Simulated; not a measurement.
# AlIn3N4: the cost of one run

Program: an electronic-structure code. Level of theory: DFT PBE, scalar-relativistic, plane waves, PAW. These are calculated values, not measurements.

## 1. Starting point

The structure is cubic, space group Pm-3m (No. 221). The conventional cell has a = 5.108 Å, b = 5.108 Å, c = 5.108 Å, α = 90.00°, β = 90.00°, γ = 90.00°. Around Al (site symmetry m-3m) lie 6 N at 2.55 Å. Around In (site symmetry 4/mmm) lie 6 N at 2.55 Å. N (site symmetry 4/mmm) is surrounded by 2 Al at 2.55 Å and 4 In at 2.55 Å. Around N (site symmetry m-3m) lie 6 In at 2.55 Å.

As a file:

```cif
data_structure
_symmetry_space_group_name_H-M 'Pm-3m'
_symmetry_Int_Tables_number 221
_cell_length_a 5.1081
_cell_length_b 5.1081
_cell_length_c 5.1081
_cell_angle_alpha 90.000
_cell_angle_beta 90.000
_cell_angle_gamma 90.000
_cell_volume 133.28
loop_
_atom_site_label
_atom_site_type_symbol
_atom_site_symmetry_multiplicity
_atom_site_Wyckoff_symbol
_atom_site_fract_x
_atom_site_fract_y
_atom_site_fract_z
_atom_site_occupancy
Al1 Al 1 a 0.00000 0.00000 0.00000 1
In1 In 3 c 0.00000 0.50000 0.50000 1
N1 N 3 d 0.50000 0.00000 0.00000 1
N2 N 1 b 0.50000 0.50000 0.50000 1
```

The start is an ordering of an alloy on its end members' structure types: elements ordered on the sites of the InN type, Al/In on In (Pm-3m, No. 221).

## 2. A first look at the guess

input.yaml

```yaml
crystal:
  lattice:
    - [5.10808119, 0.0, 0.0]
    - [0.0, 5.10808119, 0.0]
    - [0.0, 0.0, 5.10808119]
  atoms:
    - { symbol: Al, position: [0.0, 0.0, 0.0] }
    - { symbol: In, position: [0.0, 0.5, 0.5] }
    - { symbol: In, position: [0.5, 0.5, 0.0] }
    - { symbol: In, position: [0.5, 0.0, 0.5] }
    - { symbol: "N", position: [0.5, 0.0, 0.0] }
    - { symbol: "N", position: [0.0, 0.0, 0.5] }
    - { symbol: "N", position: [0.5, 0.5, 0.5] }
    - { symbol: "N", position: [0.0, 0.5, 0.0] }
basis:
  ecutwfc: 420
kpoints:
  mp_grid: { grid: [4, 4, 4] }
hamiltonian:
  xc: pbe
scf:
  occupations: { method: gaussian, width: 0.1 }
  lower_state_search: "off"
output:
  forces: true
  stress: true
  eigenvalues: true
```

The run is started by

```sh
$ dft run input.yaml --threads 1 --pin off --max-ram 2560MiB --backend cpu --events-out ev --progress --plain --runs-dir out
```

Q: Estimate wall time and peak memory on 1 thread of AMD EPYC 9R45 (Zen 5), shared host.

About 1.4 s, with a peak of 0.41 GiB.
